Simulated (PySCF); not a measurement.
**C₂H₃BO₂: NMR shifts and spin-spin couplings at several levels of theory**

How much do the NMR shifts and spin-spin couplings of C₂H₃BO₂ (`C#CB(O)O`) depend on the level of theory, and what does each level cost?

Programs: PySCF 2.14.0, with density-fitted response routines of our own. Each step states its level of theory. These are calculated values for one molecule in the gas phase, unless marked as measured. Atoms are numbered from 0 throughout.

### Step 1. Starting geometry

8 atoms, charge 0, multiplicity 1; geometry from: GFN2-xTB. The atoms were then displaced at random by about 0.01 Å, so the start is not that level's minimum.

Bonds of the start (Å): C0–C1 1.23, C1–B2 1.55, B2–O3 1.34, B2–O4 1.35, C0–H5 1.03, O3–H6 0.98, O4–H7 0.94.

### Step 2. Optimising the geometry at PBE0-D3(BJ)/def2-SVP

The job: settings as JSON, then the geometry in Å.

```
{"job": {"xc": "PBE0", "basis": "def2-SVP", "d3": "d3bj", "grid": 1, "shake": 0.01, "kind": "geom"}, "charge": 0, "multiplicity": 1}
C      2.295160     0.171720    -0.034910
C      1.072500     0.089360    -0.021810
B     -0.467680    -0.039600    -0.004750
O     -0.971670    -0.753990     1.005920
O     -1.153510     0.565880    -0.992790
H      3.318320     0.291430    -0.057940
H     -1.950020    -0.829930     1.018590
H     -2.087970     0.485990    -0.964770
```

Command:

```sh
> OMP_NUM_THREADS=1 python probes_run.py task.json out
```

One launch serves the whole session: the jobs run in the order shown.

Log:

```text
step   0  E = -252.88017031  max force = 0.060768
step   1  E = -252.88248477  max force = 0.020777
step   2  E = -252.88316855  max force = 0.008254
step   3  E = -252.88358074  max force = 0.010989
step   4  E = -252.88382253  max force = 0.002625
step   5  E = -252.88388936  max force = 0.001190
step   6  E = -252.88389925  max force = 0.000603
step   7  E = -252.88390253  max force = 0.000339
optimisation converged
```

Wall time 15 s (1 thread of Arm Neoverse V1, shared host); peak memory 0.35 GiB.

Along the way:

| step | energy from step 0 (eV) | largest force component (eV/Å) |
| --- | --- | --- |
| 0 | 0.0000 | 3.1248 |
| 1 | -0.0630 | 1.0684 |
| 2 | -0.0816 | 0.4244 |
| 3 | -0.0928 | 0.5651 |
| 4 | -0.0994 | 0.1350 |
| 5 | -0.1012 | 0.0612 |
| 6 | -0.1015 | 0.0310 |
| 7 | -0.1016 | 0.0174 |

Close pairs (by a distance rule), those that changed most:

| bond | before (Å) | after (Å) | change (Å) |
| --- | --- | --- | --- |
| C0–H5 | 1.030 | 1.075 | +0.045 |
| B2–O3 | 1.336 | 1.362 | +0.025 |
| O4–H7 | 0.938 | 0.962 | +0.023 |
| O3–H6 | 0.981 | 0.962 | -0.020 |
| B2–O4 | 1.347 | 1.361 | +0.015 |
| C0–C1 | 1.226 | 1.215 | -0.010 |
| C1–B2 | 1.546 | 1.541 | -0.004 |

The next job starts from the end point, and lists it.

| at the end point | value |
| --- | --- |
| point group (found at 0.08 Å tolerance) | C2v |
| rotational constants (GHz, main isotopes) | 10.240, 3.674, 2.704 |
| dipole moment (D) | 2.65 |

### Step 3. Nuclear shieldings: PBE0/6-31G*

The job: settings as JSON, then the geometry in Å.

```
{"job": {"kind": "nmr", "xc": "PBE0", "basis": "6-31G*", "pop": true}, "charge": 0, "multiplicity": 1}
C      2.284093     0.281482    -0.043173
C      1.078243     0.132581    -0.021032
B     -0.451040    -0.058859     0.004148
O     -0.980667    -0.782972     1.028277
O     -1.170719     0.507884    -1.002927
H      3.350814     0.415425    -0.064897
H     -1.936324    -0.886454     1.002978
H     -2.121391     0.371369    -0.954027
```

With the program's defaults for keys left out, this is: GIAO PBE0/6-31G* NMR shielding, non-relativistic, gas phase.

Log:

```text
coarse grid: 7296 points
cycle   1  E = -252.9438719355  dE =  7.029e-01  |g| = 8.599e-01  |ddm| = 2.948e+00
cycle   2  E = -252.8454049471  dE =  9.847e-02  |g| = 1.127e+00  |ddm| = 1.565e+00
cycle   3  E = -253.0849402522  dE = -2.395e-01  |g| = 1.468e-01  |ddm| = 9.502e-01
cycle   4  E = -253.0892272716  dE = -4.287e-03  |g| = 7.688e-02  |ddm| = 1.646e-01
cycle   5  E = -253.0906758218  dE = -1.449e-03  |g| = 1.511e-02  |ddm| = 6.833e-02
cycle   6  E = -253.0907353367  dE = -5.951e-05  |g| = 1.986e-03  |ddm| = 1.424e-02
cycle   7  E = -253.0907363357  dE = -9.991e-07  |g| = 4.216e-04  |ddm| = 2.046e-03
final grid: 72160 points
cycle   8  E = -253.0486958532  dE = -1.927e-05  |g| = 4.761e-03  |ddm| = 1.870e-02
cycle   9  E = -253.0486942449  dE =  1.608e-06  |g| = 5.817e-03  |ddm| = 8.453e-03
cycle  10  E = -253.0487013806  dE = -7.136e-06  |g| = 6.233e-04  |ddm| = 4.430e-03
cycle  11  E = -253.0487014652  dE = -8.464e-08  |g| = 1.323e-04  |ddm| = 6.279e-04
cycle  12  E = -253.0487014658  dE = -5.591e-10  |g| = 1.209e-04  |ddm| = 1.712e-04
cycle  13  E = -253.0487014695  dE = -3.711e-09  |g| = 1.717e-05  |ddm| = 1.045e-04
cycle  14  E = -253.0487014696  dE = -7.515e-11  |g| = 5.089e-06  |ddm| = 1.735e-05
converged SCF energy = -253.0487014696

GIAO shielding tensors (ppm)
atom      isotropic    diamagn.    paramagn.     s11        s22        s33       span
  0 C      111.340     273.226    -161.887     36.173     45.600    252.245    216.072
  1 C      117.780     253.726    -135.945     30.598     34.056    288.687    258.089
  2 B       95.181     203.596    -108.415     84.941     95.104    105.498     20.557
  3 O      222.127     386.090    -163.963    129.565    265.079    271.735    142.170
  4 O      221.934     386.080    -164.146    129.378    264.823    271.601    142.223
  5 H       30.021      29.897       0.124     25.660     25.737     38.667     13.007
  6 H       29.297      27.799       1.497     24.433     25.474     37.984     13.551
  7 H       29.292      27.794       1.497     24.433     25.453     37.989     13.556
```

It took 4 s on 1 thread of Arm Neoverse V1, shared host; peak memory 0.39 GiB.

The references, computed at this level on geometries of the same kind, shield at (ppm): ¹H TMS 31.96, ¹³C TMS 194.1, ¹⁷O H2O 324.2, ¹¹B BF3·OEt2 112.3. Their shielding less the atom's gives the shift. The references are single molecules in the gas phase, so shifts against H2O, NH3, PH3, H3PO4 or CFCl3 are not on the usual liquid scales and can be off by tens of ppm. Atoms listed in one row are averaged.

| atoms | environment | σ (ppm) | δ (ppm) |
| --- | --- | --- | --- |
| C0 | terminal alkyne carbon | 111.3 | 82.8 |
| C1 | alkyne carbon | 117.8 | 76.4 |
| H6, H7 | hydrogen on an oxygen bonded to B | 29.29 | 2.67 |
| H5 | hydrogen on a terminal alkyne carbon | 30.02 | 1.94 |
| B2 | boron bonded to C, 2 O | 95.2 | 17.1 |
| O3, O4 | oxygen bonded to B, H | 222.0 | 102.1 |

The run also stored atomic charges by several schemes (e):

| atoms | Mulliken | IAO | Hirshfeld | ESP fit |
| --- | --- | --- | --- | --- |
| C0 | -0.29 | -0.18 | -0.09 | -0.36 |
| C1 | -0.02 | -0.16 | -0.12 | -0.09 |
| B2 | 0.39 | 0.50 | 0.24 | 0.59 |
| O3, O4 | -0.57 | -0.53 | -0.24 | -0.63 |

Mayer bond orders: C0–C1 2.76, C1–B2 1.02, B2–O3 1.22, B2–O4 1.22.

### Step 4. NMR shieldings: PBE0/6-311+G(2d,p)

Settings changed since step 3:

```diff
@@ -1,2 +1,2 @@
-{"job": {"kind": "nmr", "xc": "PBE0", "basis": "6-31G*", "pop": true}, "charge": 0, "multiplicity": 1}
+{"job": {"kind": "nmr", "xc": "PBE0", "basis": "6-311+G(2d,p)", "pop": true}, "charge": 0, "multiplicity": 1}
 C      2.284093     0.281482    -0.043173
```

With the program's defaults for keys left out, this is: GIAO PBE0/6-311+G(2d,p) NMR shielding, non-relativistic, gas phase.

Log:

```text
coarse grid: 7296 points
cycle   1  E = -252.9993537537  dE =  6.972e-01  |g| = 8.890e-01  |ddm| = 3.049e+00
cycle   2  E = -252.8509618781  dE =  1.484e-01  |g| = 1.270e+00  |ddm| = 1.553e+00
cycle   3  E = -253.1414835915  dE = -2.905e-01  |g| = 1.485e-01  |ddm| = 8.793e-01
cycle   4  E = -253.1453473745  dE = -3.864e-03  |g| = 8.679e-02  |ddm| = 1.452e-01
cycle   5  E = -253.1471063691  dE = -1.759e-03  |g| = 2.135e-02  |ddm| = 5.379e-02
cycle   6  E = -253.1472175611  dE = -1.112e-04  |g| = 2.413e-03  |ddm| = 1.819e-02
cycle   7  E = -253.1472188276  dE = -1.266e-06  |g| = 4.888e-04  |ddm| = 3.017e-03
final grid: 72160 points
cycle   8  E = -253.1510656402  dE = -4.349e-05  |g| = 6.011e-03  |ddm| = 5.028e-02
cycle   9  E = -253.1510612880  dE =  4.352e-06  |g| = 7.657e-03  |ddm| = 8.866e-03
cycle  10  E = -253.1510719609  dE = -1.067e-05  |g| = 7.896e-04  |ddm| = 4.886e-03
cycle  11  E = -253.1510720502  dE = -8.936e-08  |g| = 3.449e-04  |ddm| = 8.134e-04
cycle  12  E = -253.1510720714  dE = -2.114e-08  |g| = 1.942e-04  |ddm| = 2.851e-04
cycle  13  E = -253.1510720808  dE = -9.426e-09  |g| = 2.033e-05  |ddm| = 1.288e-04
cycle  14  E = -253.1510720809  dE = -9.572e-11  |g| = 5.146e-06  |ddm| = 2.212e-05
converged SCF energy = -253.1510720809

GIAO shielding tensors (ppm)
atom      isotropic    diamagn.    paramagn.     s11        s22        s33       span
  0 C       94.128     268.379    -174.251     10.703     22.761    248.921    238.218
  1 C      100.671     267.686    -167.015      2.189     10.641    289.183    286.994
  2 B       84.249     179.781     -95.532     69.764     85.945     97.038     27.274
  3 O      208.287     387.428    -179.141    110.583    254.253    260.026    149.443
  4 O      208.080     387.400    -179.320    110.386    254.115    259.739    149.354
  5 H       29.437      31.370      -1.933     24.746     24.869     38.697     13.951
  6 H       29.052      31.044      -1.992     23.763     25.361     38.031     14.268
  7 H       29.046      31.035      -1.990     23.761     25.340     38.036     14.275
```

Run time: 11 s. Hardware: 1 thread of Arm Neoverse V1, shared host; peak memory 0.63 GiB.

Key values: δ C0 92.3, C1 85.8, B2 18.2, O3 118.4, H6 2.46, H5 2.07 ppm (means over like atoms).

### Step 5. Nuclear shieldings: PBE0/def2-SVP

Settings changed since step 4:

```diff
@@ -1,2 +1,2 @@
-{"job": {"kind": "nmr", "xc": "PBE0", "basis": "6-311+G(2d,p)", "pop": true}, "charge": 0, "multiplicity": 1}
+{"job": {"kind": "nmr", "xc": "PBE0", "basis": "def2-SVP", "pop": true}, "charge": 0, "multiplicity": 1}
 C      2.284093     0.281482    -0.043173
```

With the program's defaults for keys left out, this is: GIAO PBE0/def2-SVP NMR shielding, non-relativistic, gas phase.

Log:

```text
coarse grid: 7296 points
cycle   1  E = -252.6924924644  dE =  6.548e-01  |g| = 8.454e-01  |ddm| = 3.223e+00
cycle   2  E = -252.5866767580  dE =  1.058e-01  |g| = 1.129e+00  |ddm| = 1.615e+00
cycle   3  E = -252.8269892231  dE = -2.403e-01  |g| = 1.440e-01  |ddm| = 9.754e-01
cycle   4  E = -252.8310579384  dE = -4.069e-03  |g| = 7.692e-02  |ddm| = 1.549e-01
cycle   5  E = -252.8325128734  dE = -1.455e-03  |g| = 1.498e-02  |ddm| = 6.317e-02
cycle   6  E = -252.8325715587  dE = -5.869e-05  |g| = 2.070e-03  |ddm| = 1.597e-02
cycle   7  E = -252.8325726401  dE = -1.081e-06  |g| = 4.206e-04  |ddm| = 2.337e-03
final grid: 72160 points
cycle   8  E = -252.8800348414  dE = -2.244e-05  |g| = 5.606e-03  |ddm| = 1.935e-02
cycle   9  E = -252.8800308086  dE =  4.033e-06  |g| = 7.437e-03  |ddm| = 9.930e-03
cycle  10  E = -252.8800417433  dE = -1.093e-05  |g| = 4.883e-04  |ddm| = 5.504e-03
cycle  11  E = -252.8800418039  dE = -6.063e-08  |g| = 1.016e-04  |ddm| = 5.830e-04
cycle  12  E = -252.8800418060  dE = -2.002e-09  |g| = 4.847e-05  |ddm| = 1.164e-04
cycle  13  E = -252.8800418064  dE = -4.079e-10  |g| = 2.431e-05  |ddm| = 5.147e-05
converged SCF energy = -252.8800418064

GIAO shielding tensors (ppm)
atom      isotropic    diamagn.    paramagn.     s11        s22        s33       span
  0 C      107.509     259.260    -151.751     30.539     41.287    250.701    220.162
  1 C      113.419     255.293    -141.874     22.968     29.005    288.284    265.316
  2 B       91.948     207.018    -115.070     81.179     90.367    104.299     23.121
  3 O      228.383     378.147    -149.764    131.999    270.426    282.724    150.725
  4 O      228.180     378.145    -149.965    131.814    270.133    282.592    150.778
  5 H       29.531      32.330      -2.799     24.916     24.939     38.737     13.820
  6 H       28.507      30.286      -1.779     23.164     24.387     37.970     14.806
  7 H       28.502      30.283      -1.782     23.165     24.366     37.973     14.808
```

It took 4.6 s on 1 thread of Arm Neoverse V1, shared host; peak memory 0.43 GiB.

This run: δ C0 86.2, C1 80.3, B2 18.7, O3 114.8, H6 2.84, H5 1.81 ppm (means over like atoms).

### Step 6. Nuclear shieldings: PBE0/def2-TZVP

Settings changed since step 5:

```diff
@@ -1,2 +1,2 @@
-{"job": {"kind": "nmr", "xc": "PBE0", "basis": "def2-SVP", "pop": true}, "charge": 0, "multiplicity": 1}
+{"job": {"kind": "nmr", "xc": "PBE0", "basis": "def2-TZVP", "pop": true}, "charge": 0, "multiplicity": 1}
 C      2.284093     0.281482    -0.043173
```

Method: GIAO PBE0/def2-TZVP NMR shielding, non-relativistic, gas phase.

Log:

```text
coarse grid: 7296 points
cycle   1  E = -253.0278323183  dE =  6.907e-01  |g| = 9.008e-01  |ddm| = 2.958e+00
cycle   2  E = -252.8859406846  dE =  1.419e-01  |g| = 1.268e+00  |ddm| = 1.326e+00
cycle   3  E = -253.1720883544  dE = -2.861e-01  |g| = 1.498e-01  |ddm| = 8.559e-01
cycle   4  E = -253.1759502055  dE = -3.862e-03  |g| = 8.861e-02  |ddm| = 1.161e-01
cycle   5  E = -253.1777857052  dE = -1.835e-03  |g| = 2.148e-02  |ddm| = 5.206e-02
cycle   6  E = -253.1778976762  dE = -1.120e-04  |g| = 2.346e-03  |ddm| = 1.488e-02
cycle   7  E = -253.1778988831  dE = -1.207e-06  |g| = 5.285e-04  |ddm| = 2.034e-03
final grid: 72160 points
cycle   8  E = -253.1720600391  dE = -5.289e-05  |g| = 5.495e-03  |ddm| = 8.084e-02
cycle   9  E = -253.1720567565  dE =  3.283e-06  |g| = 6.974e-03  |ddm| = 7.185e-03
cycle  10  E = -253.1720658070  dE = -9.050e-06  |g| = 7.355e-04  |ddm| = 3.978e-03
cycle  11  E = -253.1720658864  dE = -7.938e-08  |g| = 3.227e-04  |ddm| = 6.546e-04
cycle  12  E = -253.1720659040  dE = -1.765e-08  |g| = 1.856e-04  |ddm| = 2.560e-04
cycle  13  E = -253.1720659126  dE = -8.536e-09  |g| = 2.191e-05  |ddm| = 1.001e-04
cycle  14  E = -253.1720659127  dE = -1.141e-10  |g| = 5.070e-06  |ddm| = 1.688e-05
converged SCF energy = -253.1720659127

GIAO shielding tensors (ppm)
atom      isotropic    diamagn.    paramagn.     s11        s22        s33       span
  0 C       94.777     268.921    -174.144     11.401     23.761    249.170    237.770
  1 C      100.740     269.210    -168.470      1.942     10.636    289.643    287.700
  2 B       84.850     196.764    -111.914     70.508     86.814     97.228     26.720
  3 O      210.075     382.651    -172.576    112.788    257.125    260.311    147.523
  4 O      209.868     382.653    -172.785    112.606    256.988    260.009    147.403
  5 H       29.461      30.499      -1.037     24.790     24.921     38.674     13.884
  6 H       29.008      28.908       0.100     23.812     25.309     37.902     14.090
  7 H       29.002      28.901       0.101     23.810     25.287     37.908     14.097
```

Wall time 12 s (1 thread of Arm Neoverse V1, shared host); peak memory 0.73 GiB.

This run: δ C0 91.9, C1 85.9, B2 17.8, O3 122.6, H6 2.48, H5 2.02 ppm (means over like atoms).

### Step 7. Nuclear shieldings: PBE0/cc-pVDZ

Settings changed since step 6:

```diff
@@ -1,2 +1,2 @@
-{"job": {"kind": "nmr", "xc": "PBE0", "basis": "def2-TZVP", "pop": true}, "charge": 0, "multiplicity": 1}
+{"job": {"kind": "nmr", "xc": "PBE0", "basis": "cc-pVDZ", "pop": true}, "charge": 0, "multiplicity": 1}
 C      2.284093     0.281482    -0.043173
```

Method: GIAO PBE0/cc-pVDZ NMR shielding, non-relativistic, gas phase.

Log:

```text
coarse grid: 7296 points
cycle   1  E = -252.9364353965  dE =  7.153e-01  |g| = 8.507e-01  |ddm| = 5.968e+00
cycle   2  E = -252.8302655951  dE =  1.062e-01  |g| = 1.136e+00  |ddm| = 2.475e+00
cycle   3  E = -253.0724242446  dE = -2.422e-01  |g| = 1.432e-01  |ddm| = 1.406e+00
cycle   4  E = -253.0765488283  dE = -4.125e-03  |g| = 7.459e-02  |ddm| = 2.545e-01
cycle   5  E = -253.0779086697  dE = -1.360e-03  |g| = 1.492e-02  |ddm| = 1.008e-01
cycle   6  E = -253.0779673878  dE = -5.872e-05  |g| = 1.995e-03  |ddm| = 2.804e-02
cycle   7  E = -253.0779683861  dE = -9.983e-07  |g| = 4.381e-04  |ddm| = 4.506e-03
final grid: 72160 points
cycle   8  E = -253.0825467135  dE = -2.347e-05  |g| = 4.783e-03  |ddm| = 4.236e-02
cycle   9  E = -253.0825450361  dE =  1.677e-06  |g| = 5.862e-03  |ddm| = 1.701e-02
cycle  10  E = -253.0825523847  dE = -7.349e-06  |g| = 6.295e-04  |ddm| = 8.533e-03
cycle  11  E = -253.0825524712  dE = -8.653e-08  |g| = 9.411e-05  |ddm| = 1.222e-03
cycle  12  E = -253.0825524731  dE = -1.910e-09  |g| = 3.559e-05  |ddm| = 1.823e-04
cycle  13  E = -253.0825524733  dE = -1.917e-10  |g| = 1.983e-05  |ddm| = 6.724e-05
converged SCF energy = -253.0825524733

GIAO shielding tensors (ppm)
atom      isotropic    diamagn.    paramagn.     s11        s22        s33       span
  0 C      110.269     262.579    -152.311     34.259     44.494    252.053    217.794
  1 C      116.558     257.715    -141.157     27.414     33.120    289.139    261.725
  2 B       94.859     209.204    -114.345     81.853     93.467    109.258     27.404
  3 O      225.779     375.499    -149.720    129.153    269.772    278.413    149.260
  4 O      225.581     375.488    -149.907    128.974    269.475    278.295    149.321
  5 H       29.409      32.588      -3.180     24.759     24.891     38.575     13.816
  6 H       28.756      30.517      -1.761     23.725     24.699     37.845     14.120
  7 H       28.749      30.513      -1.764     23.723     24.677     37.848     14.126
```

Run time: 4.4 s. Hardware: 1 thread of Arm Neoverse V1, shared host; peak memory 0.45 GiB.

In short: δ C0 86.5, C1 80.2, B2 19.0, O3 117.7, H6 2.54, H5 1.88 ppm (means over like atoms).

### Step 8. Nuclear shieldings: PBE0/cc-pVTZ

Settings changed since step 7:

```diff
@@ -1,2 +1,2 @@
-{"job": {"kind": "nmr", "xc": "PBE0", "basis": "cc-pVDZ", "pop": true}, "charge": 0, "multiplicity": 1}
+{"job": {"kind": "nmr", "xc": "PBE0", "basis": "cc-pVTZ", "pop": true}, "charge": 0, "multiplicity": 1}
 C      2.284093     0.281482    -0.043173
```

Level: GIAO PBE0/cc-pVTZ NMR shielding, non-relativistic, gas phase.

Log:

```text
coarse grid: 7296 points
cycle   1  E = -253.0273426263  dE =  6.887e-01  |g| = 8.999e-01  |ddm| = 6.202e+00
cycle   2  E = -252.8940154543  dE =  1.333e-01  |g| = 1.256e+00  |ddm| = 2.527e+00
cycle   3  E = -253.1703552503  dE = -2.763e-01  |g| = 1.485e-01  |ddm| = 1.513e+00
cycle   4  E = -253.1742738495  dE = -3.919e-03  |g| = 8.434e-02  |ddm| = 2.654e-01
cycle   5  E = -253.1759328904  dE = -1.659e-03  |g| = 2.063e-02  |ddm| = 1.090e-01
cycle   6  E = -253.1760347120  dE = -1.018e-04  |g| = 2.191e-03  |ddm| = 3.122e-02
cycle   7  E = -253.1760357319  dE = -1.020e-06  |g| = 5.586e-04  |ddm| = 4.248e-03
final grid: 72160 points
cycle   8  E = -253.1647515414  dE = -5.996e-05  |g| = 5.624e-03  |ddm| = 1.075e-01
cycle   9  E = -253.1647483164  dE =  3.225e-06  |g| = 7.102e-03  |ddm| = 1.704e-02
cycle  10  E = -253.1647575816  dE = -9.265e-06  |g| = 7.234e-04  |ddm| = 9.065e-03
cycle  11  E = -253.1647576602  dE = -7.867e-08  |g| = 2.907e-04  |ddm| = 1.333e-03
cycle  12  E = -253.1647576734  dE = -1.312e-08  |g| = 1.768e-04  |ddm| = 5.137e-04
cycle  13  E = -253.1647576810  dE = -7.667e-09  |g| = 2.551e-05  |ddm| = 2.262e-04
cycle  14  E = -253.1647576812  dE = -1.573e-10  |g| = 4.910e-06  |ddm| = 3.694e-05
converged SCF energy = -253.1647576812

GIAO shielding tensors (ppm)
atom      isotropic    diamagn.    paramagn.     s11        s22        s33       span
  0 C       95.622     259.564    -163.942     12.875     24.685    249.306    236.431
  1 C      101.280     260.508    -159.228      3.185     11.450    289.206    286.021
  2 B       85.411     198.156    -112.745     70.694     87.746     97.793     27.099
  3 O      211.440     378.155    -166.715    113.509    260.034    260.777    147.268
  4 O      211.237     378.155    -166.918    113.334    259.898    260.479    147.145
  5 H       29.355      30.001      -0.646     24.635     24.791     38.638     14.003
  6 H       28.502      30.876      -2.374     23.122     24.640     37.745     14.623
  7 H       28.496      30.869      -2.372     23.120     24.618     37.751     14.630
```

It took 12 s on 1 thread of Arm Neoverse V1, shared host; peak memory 0.87 GiB.

Key values: δ C0 91.7, C1 86.0, B2 17.3, O3 123.5, H6 2.79, H5 1.94 ppm (means over like atoms).

### Step 9. Nuclear shieldings: PBE0/aug-cc-pVDZ

Settings changed since step 8:

```diff
@@ -1,2 +1,2 @@
-{"job": {"kind": "nmr", "xc": "PBE0", "basis": "cc-pVTZ", "pop": true}, "charge": 0, "multiplicity": 1}
+{"job": {"kind": "nmr", "xc": "PBE0", "basis": "aug-cc-pVDZ", "pop": true}, "charge": 0, "multiplicity": 1}
 C      2.284093     0.281482    -0.043173
```

With the program's defaults for keys left out, this is: GIAO PBE0/aug-cc-pVDZ NMR shielding, non-relativistic, gas phase.

Log:

```text
coarse grid: 7296 points
cycle   1  E = -252.9612918774  dE =  7.059e-01  |g| = 8.339e-01  |ddm| = 1.359e+01
cycle   2  E = -252.8211662252  dE =  1.401e-01  |g| = 1.195e+00  |ddm| = 3.642e+00
cycle   3  E = -253.0941318313  dE = -2.730e-01  |g| = 1.437e-01  |ddm| = 1.590e+00
cycle   4  E = -253.0982673034  dE = -4.135e-03  |g| = 7.639e-02  |ddm| = 4.558e-01
cycle   5  E = -253.0996641193  dE = -1.397e-03  |g| = 1.782e-02  |ddm| = 1.551e-01
cycle   6  E = -253.0997484160  dE = -8.430e-05  |g| = 2.029e-03  |ddm| = 7.560e-02
cycle   7  E = -253.0997494315  dE = -1.016e-06  |g| = 4.147e-04  |ddm| = 9.398e-03
final grid: 72160 points
cycle   8  E = -253.1043548005  dE = -2.471e-05  |g| = 4.856e-03  |ddm| = 1.586e-01
cycle   9  E = -253.1043524010  dE =  2.399e-06  |g| = 6.181e-03  |ddm| = 4.037e-02
cycle  10  E = -253.1043606027  dE = -8.202e-06  |g| = 6.686e-04  |ddm| = 1.697e-02
cycle  11  E = -253.1043607007  dE = -9.807e-08  |g| = 1.137e-04  |ddm| = 3.381e-03
cycle  12  E = -253.1043607030  dE = -2.291e-09  |g| = 6.135e-05  |ddm| = 3.309e-04
cycle  13  E = -253.1043607038  dE = -7.233e-10  |g| = 2.866e-05  |ddm| = 1.655e-04
converged SCF energy = -253.1043607038

GIAO shielding tensors (ppm)
atom      isotropic    diamagn.    paramagn.     s11        s22        s33       span
  0 C      110.318     278.461    -168.143     34.070     46.019    250.867    216.797
  1 C      115.685     222.389    -106.705     26.340     31.110    289.604    263.263
  2 B       93.253     198.711    -105.458     78.520     95.877    105.361     26.841
  3 O      222.374     375.778    -153.403    129.355    268.564    269.204    139.849
  4 O      222.167     375.826    -153.659    129.175    268.396    268.932    139.757
  5 H       29.302      33.135      -3.833     24.686     24.692     38.527     13.841
  6 H       28.818      34.202      -5.384     23.464     24.998     37.992     14.528
  7 H       28.813      34.236      -5.423     23.464     24.977     37.997     14.533
```

It took 7.8 s on 1 thread of Arm Neoverse V1, shared host; peak memory 0.61 GiB.

This run: δ C0 84.8, C1 79.4, B2 16.9, O3 113.6, H6 2.58, H5 2.09 ppm (means over like atoms).

[end of part 1 of 2]
